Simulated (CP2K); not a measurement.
# PBE/DZVP-MOLOPT-SR-GTH (core potential) run of CuOH (SMILES [Cu]O)

What is the vertical singlet–triplet gap of CuOH at PBE/DZVP-MOLOPT-SR-GTH (core potential)? 

The calculation is run with CP2K 2026.2.

1 further run of the same task is left out (set aside as unsound or not needed).

## 1. The system as given

The species is CuOH (3 atoms), meant as a singlet with charge 0. SMILES: `[Cu]O`. The coordinates come from a PBE0-D4/def2-TZVP relaxation.

Bond lengths: Cu1–O2 1.785 Å, O2–H3 0.962 Å. Angles: Cu1–O2–H3 109.0°.

## 2. The energy at PBE/DZVP-MOLOPT-SR-GTH (core potential)

job.inp reads:

```
&global
   project job
   run_type ENERGY
   print_level MEDIUM
&end global

&force_eval
   method Quickstep
   &dft
      basis_set_file_name BASIS_MOLOPT
      potential_file_name GTH_POTENTIALS
      &qs
         method GPW
         eps_default 1.0E-10
      &end qs
      &mgrid
         cutoff 400
         rel_cutoff 50
         ngrids 4
      &end mgrid
      &poisson
         periodic NONE
         poisson_solver MULTIPOLE
      &end poisson
      &scf
         scf_guess ATOMIC
         eps_scf 1.0E-06
         max_scf 50
         &ot
            minimizer DIIS
            preconditioner FULL_SINGLE_INVERSE
         &end ot
         &outer_scf
            eps_scf 1.0E-06
            max_scf 5
         &end outer_scf
      &end scf
      &xc
         &xc_functional PBE
         &end xc_functional
      &end xc
      &print
         &moments
            periodic F
            reference COM
            max_moment 1
         &end moments
         &mo_cubes
            nlumo 1
            nhomo -1
            write_cube F
         &end mo_cubes
         &hirshfeld OFF
         &end hirshfeld
      &end print
   &end dft
   &subsys
      &cell
         abc 8.9 7.9 7.9
         periodic NONE
      &end cell
      &coord
         UNIT bohr
         Cu    -2.1784574     0.5390633    -1.1280720
         O      0.7802112     0.5816955     0.4913855
         H      1.3982462    -1.1207588     0.6366865
      &end coord
      &topology
         &center_coordinates
         &end center_coordinates
      &end topology
      &kind Cu
         basis_set DZVP-MOLOPT-SR-GTH-q11
         potential GTH-PBE-q11
      &end kind
      &kind O
         basis_set DZVP-MOLOPT-SR-GTH-q6
         potential GTH-PBE-q6
      &end kind
      &kind H
         basis_set DZVP-MOLOPT-SR-GTH-q1
         potential GTH-PBE-q1
      &end kind
   &end subsys
&end force_eval
```

Command:

```console
$ OMP_NUM_THREADS=1 cp2k.psmp job.inp > job.out
```

The program printed:

```text
CP2K| version string:                                       CP2K version 2026.2
[...]
 GLOBAL| Method name                                                        CP2K
[...]
 GLOBAL| Run type                                                         ENERGY
[...]
 DFT| Spin restricted Kohn-Sham (RKS) calculation                            RKS
 DFT| Multiplicity                                                             1
[...]
 DFT| Charge                                                                   0
[...]
 FUNCTIONAL| PBE:
 QS| Method:                                                                 GPW
[...]
 QS| Density cutoff [a.u.]:                                                200.0
[...]
 QS| Relative density cutoff [a.u.]:                                        25.0
[...]
                             - Atoms:                                          3
[...]
                             - Spherical basis functions:                     43
[...]
 Number of electrons:                                                         18
[...]
     1 OT DIIS     0.80E-01    1.5     0.21699766       -63.5514300198 -6.36E+01
[...]
    33 OT DIIS     0.80E-01    1.6     0.00000088       -64.6455160014 -1.44E-10
  *** SCF run converged in    33 steps ***
[...]
  Overlap energy of the core charge distribution:               0.00000017634298
  Self energy of the core charge distribution:               -107.33945425416876
  Core Hamiltonian energy:                                     34.23245989120368
  Hartree energy:                                              20.04195116698887
  Exchange-correlation energy:                                -11.58047298172615
  Total energy:                                               -64.64551600135938
[...]
                     Mulliken Population Analysis
 #  Atom  Element  Kind  Atomic population                           Net charge
       1     Cu       1         10.660066                              0.339934
       2     O        2          6.444534                             -0.444534
       3     H        3          0.895400                              0.104600
 # Total charge                             18.000000                 -0.000000
[...]
  Dipole moment [Debye]
    X= -0.2596418E+01 Y= -0.9829525E+00 Z= -0.1551171E+01  Total=      3.1802067
[...]
 HOMO - LUMO gap [eV] :    1.721432
 ENERGY| Total FORCE_EVAL ( QS ) energy [hartree]            -64.645516001359383
[...]
```

Wall time 60 s (1 thread of AMD EPYC (Zen 3), shared host); peak memory 0.53 GiB.

## 3. The triplet, same level

job.inp reads:

```
&GLOBAL
  PROJECT_NAME job
  RUN_TYPE ENERGY
  PRINT_LEVEL MEDIUM
&END GLOBAL
&FORCE_EVAL
  METHOD Quickstep
  &DFT
    BASIS_SET_FILE_NAME BASIS_MOLOPT
    POTENTIAL_FILE_NAME GTH_POTENTIALS
    MULTIPLICITY 3
    UKS T
    &QS
      METHOD GPW
      EPS_DEFAULT 1.0E-10
    &END QS
    &MGRID
      CUTOFF 400
      REL_CUTOFF 50
      NGRIDS 4
    &END MGRID
    &POISSON
      PERIODIC NONE
      POISSON_SOLVER MULTIPOLE
    &END POISSON
    &SCF
      SCF_GUESS ATOMIC
      EPS_SCF 1.0E-06
      MAX_SCF 40
      &OT
        MINIMIZER DIIS
        PRECONDITIONER FULL_ALL
      &END OT
      &OUTER_SCF
        EPS_SCF 1.0E-06
        MAX_SCF 8
      &END OUTER_SCF
    &END SCF
    &XC
      &XC_FUNCTIONAL PBE
      &END XC_FUNCTIONAL
    &END XC
    &PRINT
      &MOMENTS
        PERIODIC F
        REFERENCE COM
        MAX_MOMENT 1
      &END MOMENTS
      &MO_CUBES
        NLUMO 1
        NHOMO -1
        WRITE_CUBE F
      &END MO_CUBES
      &HIRSHFELD OFF
      &END HIRSHFELD
    &END PRINT
  &END DFT
  &SUBSYS
    &CELL
      ABC 8.9 7.9 7.9
      PERIODIC NONE
    &END CELL
    &COORD
      Cu    -1.152790     0.285260    -0.596950
      O      0.412870     0.307820     0.260030
      H      0.739920    -0.593080     0.336920
    &END COORD
    &TOPOLOGY
      &CENTER_COORDINATES
      &END CENTER_COORDINATES
    &END TOPOLOGY
    &KIND Cu
      BASIS_SET DZVP-MOLOPT-SR-GTH-q11
      POTENTIAL GTH-PBE-q11
    &END KIND
    &KIND O
      BASIS_SET DZVP-MOLOPT-SR-GTH-q6
      POTENTIAL GTH-PBE-q6
    &END KIND
    &KIND H
      BASIS_SET DZVP-MOLOPT-SR-GTH-q1
      POTENTIAL GTH-PBE-q1
    &END KIND
  &END SUBSYS
&END FORCE_EVAL
```

Command:

```console
$ OMP_NUM_THREADS=1 cp2k.psmp -i job.inp > job.out 2>&1
```

The program printed:

```text
CP2K| version string:                                       CP2K version 2026.2
[...]
 GLOBAL| Method name                                                        CP2K
[...]
 GLOBAL| Run type                                                         ENERGY
[...]
 DFT| Spin unrestricted (spin-polarized) Kohn-Sham calculation               UKS
 DFT| Multiplicity                                                             3
[...]
 DFT| Charge                                                                   0
[...]
 FUNCTIONAL| PBE:
 QS| Method:                                                                 GPW
[...]
 QS| Density cutoff [a.u.]:                                                200.0
[...]
 QS| Relative density cutoff [a.u.]:                                        25.0
[...]
                             - Atoms:                                          3
[...]
                             - Spherical basis functions:                     43
[...]
 Number of electrons:                                                         10
[...]
     1 OT DIIS     0.15E+00    2.7     0.18167586       -63.1234363731 -6.31E+01
[...]
    40 OT DIIS     0.15E+00    2.7     0.00000066       -64.5898104547 -2.95E-10
  *** SCF run converged in    40 steps ***
[...]
  Overlap energy of the core charge distribution:               0.00000017634298
  Self energy of the core charge distribution:               -107.33945425416876
  Core Hamiltonian energy:                                     33.91733699946450
  Hartree energy:                                              20.29189535416428
  Exchange-correlation energy:                                -11.45958873049073
  Total energy:                                               -64.58981045468774
[...]
                     Mulliken Population Analysis
 #  Atom  Element  Kind  Atomic population (alpha,beta) Net charge  Spin moment
       1     Cu       1         6.165882     4.615382     0.218735     1.550500
       2     O        2         3.404859     2.949332    -0.354191     0.455527
       3     H        3         0.429258     0.435285     0.135456    -0.006027
 # Total charge and spin       10.000000     8.000000     0.000000     2.000000
[...]
  Dipole moment [Debye]
    X=  0.4024294E+00 Y= -0.1242992E+01 Z= -0.3160925E-02  Total=      1.3065182
[...]
 HOMO - LUMO gap [eV] :    1.107858
 ENERGY| Total FORCE_EVAL ( QS ) energy [hartree]            -64.589810454687736
[...]
```

It took 8.6 min on 1 thread of AMD EPYC (Zen 3), shared host; peak memory 0.64 GiB.

## 4. Results

At PBE/DZVP-MOLOPT-SR-GTH (core potential):

| quantity | value |
| --- | --- |
| singlet: total energy | -64.64552 Eh |
| singlet: dipole moment | 3.18 D |
| singlet: HOMO energy | -5.26 eV |
| singlet: LUMO energy | -3.54 eV |
| singlet: HOMO–LUMO gap | 1.72 eV |
| triplet: total energy | -64.58981 Eh |
| triplet: dipole moment | 1.31 D |
| triplet: HOMO energy (highest over α and β) | -4.56 eV |
| triplet: ⟨S²⟩ | 2.004 |
| vertical energy of the triplet above the singlet | 1.516 eV |

What this shows: At this shape the triplet lies 1.52 eV (146 kJ/mol) above the singlet.
